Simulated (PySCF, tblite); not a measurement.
**C6H7BF2: geometry, infrared bands and NMR shifts**

What infrared bands and NMR shifts should C6H7BF2 (`C=C=C(C=C)CB(F)F`) show?

Programs: tblite 0.8.0 and PySCF 2.14.0, with density-fitted response routines of our own. Each step states its level of theory. These are calculated values for one molecule in the gas phase, unless marked as measured. Atoms count from 0, in the outputs and in this text.

## Step 1: Starting geometry

16 atoms, charge 0, multiplicity 1; geometry from: force field or distance geometry start.

Bonds of the start (Å): C0–C1 1.30, C1–C2 1.33, C2–C3 1.42, C3–C4 1.33, C2–C5 1.46, C5–B6 1.59, B6–F7 1.45, B6–F8 1.45, C0–H9 1.05, C0–H10 1.08, C3–H11 1.10, C4–H12 1.08, C4–H13 1.08, C5–H14 1.12, C5–H15 1.11.

## Step 2: Relaxing the molecule with GFN2-xTB

Job settings and geometry (Å):

```
{"job": {"kind": "relax", "xc": "GFN2-xTB", "basis": "xTB"}, "charge": 0, "multiplicity": 1}
C     -0.404500     2.806500     0.619200
C     -0.103800     1.587100     0.301900
C      0.222700     0.340700    -0.015700
C      1.262500    -0.249200     0.751900
C      1.617700    -1.498300     0.481600
C     -0.539400    -0.244200    -1.116700
B     -1.319900    -1.551400    -0.647400
F     -2.471500    -1.889900    -1.454800
F     -1.322800    -1.971700     0.742000
H      0.113400     3.572900     0.120300
H     -1.184900     2.916000     1.355900
H      1.768300     0.268200     1.575200
H      1.151900    -2.071300    -0.305300
H      2.417700    -1.922300     1.077500
H     -1.320300     0.443600    -1.528300
H      0.105300    -0.527900    -1.968700
```

Started as:

```bash
> OMP_NUM_THREADS=1 python probes_run.py task.json out
```

This one command runs all jobs of the session in turn.

Log:

```text
step      E/eV     max force
  0    -736.66593    3.694
  1    -737.23271    2.414
  2    -737.37989    4.223
  3    -737.52078    2.123
  4    -737.58513    0.767
  5    -737.63631    0.502
  6    -737.67785    0.440
  7    -737.69342    0.448
  8    -737.71340    0.309
  9    -737.72863    0.250
 10    -737.73413    0.247
 11    -737.73936    0.186
 12    -737.74297    0.151
 13    -737.74721    0.191
 14    -737.75160    0.170
 15    -737.75518    0.140
 16    -737.75706    0.096
 17    -737.75814    0.076
 18    -737.75885    0.062
 19    -737.75932    0.056
 20    -737.75979    0.054
 21    -737.76047    0.077
 22    -737.76147    0.118
 23    -737.76263    0.121
 24    -737.76362    0.089
 25    -737.76441    0.076
 26    -737.76520    0.083
 27    -737.76594    0.072
 28    -737.76647    0.053
 29    -737.76680    0.043
 30    -737.76706    0.042
 31    -737.76736    0.045
 32    -737.76766    0.051
 33    -737.76790    0.047
 34    -737.76809    0.034
 35    -737.76830    0.040
 36    -737.76860    0.047
 37    -737.76896    0.051
 38    -737.76933    0.061
 39    -737.76972    0.059
 40    -737.77015    0.058
 41    -737.77060    0.062
 42    -737.77103    0.053
 43    -737.77142    0.057
 44    -737.77180    0.057
 45    -737.77224    0.045
 46    -737.77272    0.046
 47    -737.77317    0.049
 48    -737.77352    0.066
 49    -737.77371    0.085
 50    -737.77409    0.047
 51    -737.77442    0.038
 52    -737.77493    0.044
 53    -737.77542    0.049
 54    -737.77598    0.058
 55    -737.77641    0.060
 56    -737.77680    0.047
 57    -737.77703    0.145
 58    -737.77768    0.066
 59    -737.77827    0.049
 60    -737.77903    0.077
 61    -737.77948    0.058
 62    -737.78025    0.073
 63    -737.78094    0.056
 64    -737.78136    0.095
 65    -737.78170    0.112
 66    -737.78243    0.055
 67    -737.78329    0.078
 68    -737.78392    0.075
 69    -737.78441    0.076
 70    -737.78479    0.051
 71    -737.78522    0.059
 72    -737.78579    0.055
 73    -737.78654    0.062
 74    -737.78717    0.069
 75    -737.78802    0.084
 76    -737.78909    0.094
 77    -737.78889    0.283
 78    -737.79096    0.069
 79    -737.79165    0.097
 80    -737.79262    0.060
 81    -737.79301    0.057
 82    -737.79355    0.049
 83    -737.79386    0.046
 84    -737.79413    0.036
 85    -737.79431    0.032
 86    -737.79445    0.030
 87    -737.79456    0.038
 88    -737.79469    0.039
 89    -737.79485    0.031
 90    -737.79496    0.023
 91    -737.79504    0.022
 92    -737.79512    0.027
 93    -737.79523    0.030
 94    -737.79536    0.026
 95    -737.79548    0.027
 96    -737.79559    0.026
 97    -737.79574    0.041
 98    -737.79596    0.053
 99    -737.79625    0.048
100    -737.79653    0.035
101    -737.79673    0.037
102    -737.79691    0.038
103    -737.79715    0.047
104    -737.79743    0.041
105    -737.79766    0.038
106    -737.79777    0.048
107    -737.79782    0.048
108    -737.79788    0.026
109    -737.79795    0.028
110    -737.79800    0.039
111    -737.79808    0.027
112    -737.79817    0.024
113    -737.79827    0.025
114    -737.79833    0.029
115    -737.79841    0.028
116    -737.79849    0.028
117    -737.79857    0.027
118    -737.79863    0.025
119    -737.79868    0.025
120    -737.79874    0.025
121    -737.79880    0.023
122    -737.79885    0.020
123    -737.79889    0.017
124    -737.79895    0.024
125    -737.79905    0.044
126    -737.79924    0.065
127    -737.79951    0.071
128    -737.79976    0.048
129    -737.79992    0.021
130    -737.79999    0.014
131    -737.80003    0.011
132    -737.80006    0.009
```

Step by step: (not every step is listed)

| step | energy from step 0 (eV) | largest force (eV/Å) |
| --- | --- | --- |
| 0 | 0.0000 | 3.6941 |
| 1 | -0.5668 | 2.4143 |
| 2 | -0.7140 | 4.2234 |
| 3 | -0.8548 | 2.1231 |
| 4 | -0.9192 | 0.7668 |
| 5 | -0.9704 | 0.5024 |
| 6 | -1.0119 | 0.4396 |
| 7 | -1.0275 | 0.4480 |
| 8 | -1.0475 | 0.3093 |
| 19 | -1.0934 | 0.0560 |
| 30 | -1.1011 | 0.0420 |
| 41 | -1.1047 | 0.0624 |
| 52 | -1.1090 | 0.0440 |
| 63 | -1.1150 | 0.0557 |
| 74 | -1.1212 | 0.0692 |
| 85 | -1.1284 | 0.0324 |
| 96 | -1.1297 | 0.0260 |
| 107 | -1.1319 | 0.0475 |
| 118 | -1.1327 | 0.0248 |
| 127 | -1.1336 | 0.0710 |
| 128 | -1.1338 | 0.0475 |
| 129 | -1.1340 | 0.0207 |
| 130 | -1.1341 | 0.0140 |
| 131 | -1.1341 | 0.0114 |
| 132 | -1.1341 | 0.0092 |

Distances of close pairs at the start and the end, largest changes first:

| bond | before (Å) | after (Å) | change (Å) |
| --- | --- | --- | --- |
| B6–F8 | 1.452 | 1.317 | -0.135 |
| B6–F7 | 1.447 | 1.321 | -0.126 |
| C2–C5 | 1.461 | 1.516 | +0.055 |
| C2–C3 | 1.421 | 1.457 | +0.036 |
| C0–H9 | 1.051 | 1.080 | +0.029 |
| C5–H14 | 1.119 | 1.094 | -0.026 |
| C1–C2 | 1.327 | 1.310 | -0.017 |
| C3–H11 | 1.096 | 1.082 | -0.014 |

The end geometry stands in the next job.

## Step 3: Infrared spectrum with GFN2-xTB

Job settings and geometry (Å):

```
{"job": {"kind": "ir", "xc": "GFN2-xTB", "basis": "xTB"}, "charge": 0, "multiplicity": 1}
C     -0.358376     2.896273     0.696672
C     -0.092378     1.682821     0.340930
C      0.177263     0.450143    -0.011084
C      1.248589    -0.285338     0.646919
C      1.535742    -1.564908     0.440463
C     -0.620606    -0.240893    -1.099833
B     -1.352589    -1.552899    -0.605530
F     -1.535349    -2.601948    -1.387198
F     -1.881264    -1.688669     0.592796
H      0.112388     3.746738     0.227145
H     -1.062657     3.117409     1.484243
H      1.825391     0.291470     1.357897
H      0.984123    -2.180234    -0.252348
H      2.334474    -2.053077     0.971423
H     -1.365667     0.464983    -1.477227
H      0.043316    -0.472928    -1.936679
```

Log:

```text
mode    cm-1     km/mol
  1      40.6      0.08
  2      52.5      0.61
  3      96.7      0.13
  4     117.5      0.79
  5     135.9      0.12
  6     246.9      3.37
  7     264.7      6.03
  8     303.2      3.45
  9     382.1      6.05
 10     400.7     26.58
 11     466.8     11.78
 12     495.6     23.32
 13     539.8      1.72
 14     575.4      8.91
 15     686.4      0.53
 16     755.6     20.27
 17     809.3      0.59
 18     825.1     47.30
 19     862.7     45.47
 20     875.7     11.38
 21     957.2      2.69
 22    1002.5     13.10
 23    1008.4     17.71
 24    1079.3     17.20
 25    1196.8    100.57
 26    1230.9      5.25
 27    1255.5     38.87
 28    1270.9    373.94
 29    1284.5    356.55
 30    1315.7      4.05
 31    1408.7      4.09
 32    1434.7      8.68
 33    1445.9      4.92
 34    1667.0     22.38
 35    2063.2    146.36
 36    2960.6     17.46
 37    2975.2     13.10
 38    3060.1     25.76
 39    3062.0     19.29
 40    3062.8     13.67
 41    3095.7     36.06
 42    3128.1     42.09
```

Which atoms move in the most intense modes:

| cm⁻¹ | km/mol | atoms |
| --- | --- | --- |
| 825 | 47.3 | C5 33 %, H15 23 %, H14 20 %, B6 10 % |
| 863 | 45.5 | H9 38 %, H10 37 %, C0 20 % |
| 1197 | 100.6 | H15 32 %, B6 25 %, H14 17 %, F7 12 % |
| 1256 | 38.9 | H11 35 %, C2 15 %, B6 11 % |
| 1271 | 373.9 | B6 51 %, C5 17 %, F8 12 % |
| 1284 | 356.6 | B6 57 %, H15 15 % |
| 2063 | 146.4 | C1 67 %, C0 17 %, C2 15 % |
| 3128 | 42.1 | H13 80 %, H12 10 % |

## Step 4: Nuclear shieldings: PBE0/pcSseg-1

Same as in step 3 but for these lines:

```diff
@@ -1,2 +1,2 @@
-{"job": {"kind": "ir", "xc": "GFN2-xTB", "basis": "xTB"}, "charge": 0, "multiplicity": 1}
+{"job": {"kind": "nmr", "xc": "PBE0", "basis": "pcSseg-1"}, "charge": 0, "multiplicity": 1}
 C     -0.358376     2.896273     0.696672
```

Level: GIAO PBE0/pcSseg-1 NMR shielding, non-relativistic, gas phase.

Log:

```text
coarse grid: 14120 points
cycle   1  E = -456.7347893242  dE =  1.217e+00  |g| = 6.752e-01  |ddm| = 3.905e+00
cycle   2  E = -456.6981225245  dE =  3.667e-02  |g| = 8.844e-01  |ddm| = 1.000e+00
cycle   3  E = -456.8188134731  dE = -1.207e-01  |g| = 7.634e-02  |ddm| = 5.381e-01
cycle   4  E = -456.8199729107  dE = -1.159e-03  |g| = 2.622e-02  |ddm| = 8.901e-02
cycle   5  E = -456.8201048919  dE = -1.320e-04  |g| = 1.256e-02  |ddm| = 3.754e-02
cycle   6  E = -456.8201439730  dE = -3.908e-05  |g| = 2.608e-03  |ddm| = 1.239e-02
cycle   7  E = -456.8201455624  dE = -1.589e-06  |g| = 6.165e-04  |ddm| = 2.587e-03
final grid: 139272 points
cycle   8  E = -456.8833395108  dE = -6.780e-05  |g| = 7.085e-03  |ddm| = 4.630e-02
cycle   9  E = -456.8833385539  dE =  9.569e-07  |g| = 7.323e-03  |ddm| = 1.314e-02
cycle  10  E = -456.8833516663  dE = -1.311e-05  |g| = 1.373e-03  |ddm| = 7.344e-03
cycle  11  E = -456.8833521575  dE = -4.912e-07  |g| = 2.689e-04  |ddm| = 1.558e-03
cycle  12  E = -456.8833521744  dE = -1.691e-08  |g| = 7.636e-05  |ddm| = 2.562e-04
cycle  13  E = -456.8833521755  dE = -1.085e-09  |g| = 2.456e-05  |ddm| = 6.429e-05
cycle  14  E = -456.8833521756  dE = -1.064e-10  |g| = 7.102e-06  |ddm| = 2.231e-05
converged SCF energy = -456.8833521756

GIAO shielding tensors (ppm)
atom      isotropic    diamagn.    paramagn.     s11        s22        s33       span
  0 C      108.470     263.518    -155.048     23.730    132.065    169.616    145.886
  1 C      -40.277     261.376    -301.653    -75.921    -32.099    -12.811     63.110
  2 C       80.810     262.636    -181.826      5.231     81.867    155.333    150.102
  3 C       42.975     251.275    -208.300    -71.231     47.701    152.454    223.686
  4 C       69.124     257.616    -188.492    -34.588     72.424    169.535    204.123
  5 C      168.549     252.447     -83.898    160.572    165.640    179.436     18.864
  6 B       71.601     193.928    -122.327     44.228     81.690     88.886     44.658
  7 F      237.539     465.376    -227.837     64.680    289.317    358.620    293.940
  8 F      238.730     470.428    -231.698     58.639    283.032    374.518    315.879
  9 H       26.564      29.586      -3.022     24.538     24.950     30.205      5.667
 10 H       26.537      30.795      -4.258     24.429     25.070     30.112      5.684
 11 H       24.984      31.990      -7.007     22.977     24.431     27.543      4.566
 12 H       26.780      33.337      -6.557     23.821     25.584     30.935      7.114
 13 H       26.332      29.196      -2.863     24.558     24.973     29.466      4.908
 14 H       29.731      30.957      -1.226     25.561     28.758     34.876      9.316
 15 H       29.741      31.108      -1.367     26.146     27.869     35.207      9.061
```

It took 65 s on 1 thread of Arm Neoverse N1, shared host; peak memory 0.85 GiB.

Shifts follow as δ = σ(reference) − σ, with reference shieldings (ppm) from runs at the same level and on the same kind of geometry: 1H TMS 31.72, 13C TMS 186.9, 19F CFCl3 170.9, 11B BF3·OEt2 100.1. The references are single molecules in the gas phase, so shifts against H2O, NH3, PH3, H3PO4 or CFCl3 are not on the usual liquid scales and can be off by tens of ppm. Atoms listed in one row are averaged.

| atoms | environment | σ (ppm) | δ (ppm) | δ scaled to CDCl3 |
| --- | --- | --- | --- | --- |
| C1 | central carbon of an allene | -40.3 | 227.2 | 219.8 |
| C3 | alkene CH | 43.0 | 144.0 | 138.6 |
| C4 | terminal =CH2 carbon | 69.1 | 117.8 | 113.1 |
| C2 | terminal carbon of a cumulated C=C=C unit | 80.8 | 106.1 | 101.7 |
| C0 | terminal carbon of a cumulated C=C=C unit | 108.5 | 78.5 | 74.7 |
| C5 | allylic sp3 CH2 bonded to B | 168.5 | 18.4 | 16.0 |
| H11 | hydrogen on an alkene CH | 24.98 | 6.73 | 6.45 |
| H13 | hydrogen on a terminal =CH2 carbon | 26.33 | 5.38 | 5.18 |
| H9, H10 | hydrogen on a terminal carbon of a cumulated C=C=C unit | 26.55 | 5.17 | 4.98 |
| H12 | hydrogen on a terminal =CH2 carbon | 26.78 | 4.94 | 4.76 |
| H14, H15 | hydrogen on an allylic sp3 CH2 bonded to B | 29.74 | 1.98 | 1.97 |
| B6 | boron bonded to C, 2 F | 71.6 | 28.5 | – |
| F7, F8 | fluorine bonded to B | 238.1 | -67.2 | – |

The scaled column applies a straight-line fit of computed shieldings to shifts measured in CDCl3, and one for carbons that bear F (root-mean-square error 0.16 ppm for H, 1.9 ppm for C).

The run also stored atomic charges by several schemes (e):

| atoms | Mulliken | IAO | Hirshfeld | ESP fit |
| --- | --- | --- | --- | --- |
| C0 | -0.13 | -0.36 | -0.11 | -0.51 |
| C1 | -0.02 | 0.03 | 0.01 | 0.02 |
| C2 | -0.40 | -0.03 | -0.01 | 0.20 |
| C3 | -0.07 | -0.13 | -0.04 | -0.25 |
| C4 | -0.17 | -0.33 | -0.10 | -0.36 |
| C5 | -0.37 | -0.46 | -0.14 | -0.64 |
| B6 | 0.77 | 0.73 | 0.31 | 0.80 |
| F7, F8 | -0.28 | -0.31 | -0.14 | -0.31 |

Mayer bond orders: C0–C1 2.13, C1–C2 1.76, C2–C3 1.12, C3–C4 1.91, C2–C5 1.05, C5–B6 0.96, B6–F7 1.10, B6–F8 1.14.

The fields below are evaluated on a grid from the run's orbitals.

Frontier orbitals at PBE0/pcSseg-1, with the share of their density that lies nearest to each atom:

| orbital | energy (eV) | lies on |
| --- | --- | --- |
| HOMO | -6.85 | C1, C4 about 25 % each; C2 19 %; C3 10 % |
| LUMO | -0.85 | C1, C4 about 23 % each; C3 16 %; C2 12 % |

ELF in a plane through or near 9 of the atoms.

Values, 10 rows by 14 columns:
```
0.00 0.00 0.00 0.00 0.00 0.00 0.00 0.00 0.00 0.00 0.00 0.00 0.00 0.00
0.00 0.00 0.00 0.00 0.01 0.02 0.00 0.00 0.00 0.00 0.00 0.00 0.00 0.00
0.00 0.00 0.00 0.02 0.99 0.99 0.02 0.92 0.81 0.00 0.00 0.00 0.00 0.00
0.00 0.00 0.00 0.01 0.60 0.44 0.65 0.97 0.52 0.04 0.23 0.02 0.00 0.00
0.00 0.00 0.00 0.28 1.00 0.84 0.49 0.93 0.47 0.81 0.66 0.50 0.05 0.00
0.00 0.00 0.00 0.00 0.03 0.07 0.39 0.42 0.77 0.54 0.16 0.75 0.09 0.00
0.00 0.00 0.01 0.59 0.80 0.20 0.87 0.60 0.03 0.63 0.60 0.12 0.01 0.00
0.00 0.00 0.01 0.51 0.84 0.29 0.23 0.91 0.11 0.01 0.03 0.00 0.00 0.00
0.00 0.00 0.00 0.00 0.05 0.00 0.00 0.00 0.00 0.00 0.00 0.00 0.00 0.00
0.00 0.00 0.00 0.00 0.00 0.00 0.00 0.00 0.00 0.00 0.00 0.00 0.00 0.00
```
The map spans 12.6 Å across and 10.4 Å up, centred on the molecule. Atoms in the plane (x, y in Å): C0 (3.0, -0.1), C1 (1.7, 0.0), C2 (0.4, 0.1), C3 (-0.2, 1.4), C4 (-1.5, 1.6), F7 (-2.7, -1.9), H11 (0.4, 2.2), H12 (-2.2, 0.8), H13 (-2.0, 2.6).

On the surface of density 0.002 e/bohr³ the electrostatic potential runs from -0.86 V near F8 to 1.36 V near B6.

## Step 5: What came out

```
                                                                 quantity                                       value
                                strongest single infrared mode (GFN2-xTB)                       1271 cm⁻¹, 374 km/mol
                                             zero-point energy (GFN2-xTB)                               71.3 kcal/mol
                                   13C shifts against TMS (PBE0/pcSseg-1)  227.2, 144.0, 117.8, 106.1, 78.5, 18.4 ppm
   1H shifts against TMS (PBE0/pcSseg-1, means over atoms taken as alike)            6.73, 5.38, 5.17, 4.94, 1.98 ppm
                              11B shifts against BF3·OEt2 (PBE0/pcSseg-1)                                    28.5 ppm
19F shifts against CFCl3 (PBE0/pcSseg-1, means over atoms taken as alike)                                   -67.2 ppm
                                    surface potential, least and greatest                          -0.86 V and 1.36 V
```

In words: The optimisation took 132 steps and gained 1.134 eV; among the close pairs (by a distance rule), B6–F8 changed most, from 1.452 to 1.317 Å. All 42 modes are real, so the xTB geometry is a minimum. The strongest single mode, at 1271 cm⁻¹, moves mainly B6. Unscaled tight-binding wavenumbers are off by several per cent, some by more. Its intensities can rank the bands wrongly. C1 (central carbon of an allene) lies farthest downfield among carbon, at 227.2 ppm; the central sp carbon of an allene is among the most deshielded carbons of hydrocarbons. H11 (hydrogen on an alkene CH) lies farthest downfield among hydrogen, at 6.73 ppm; olefinic region. At PBE0/pcSseg-1: The widest tensor belongs to F7, F8: span 305 ppm, with a paramagnetic part of -230 ppm. By nearest atom (PBE0/pcSseg-1), the HOMO sits on C1, C4 about 25 % each; C2 19 % and the LUMO on C1, C4 about 23 % each; C3 16 %.
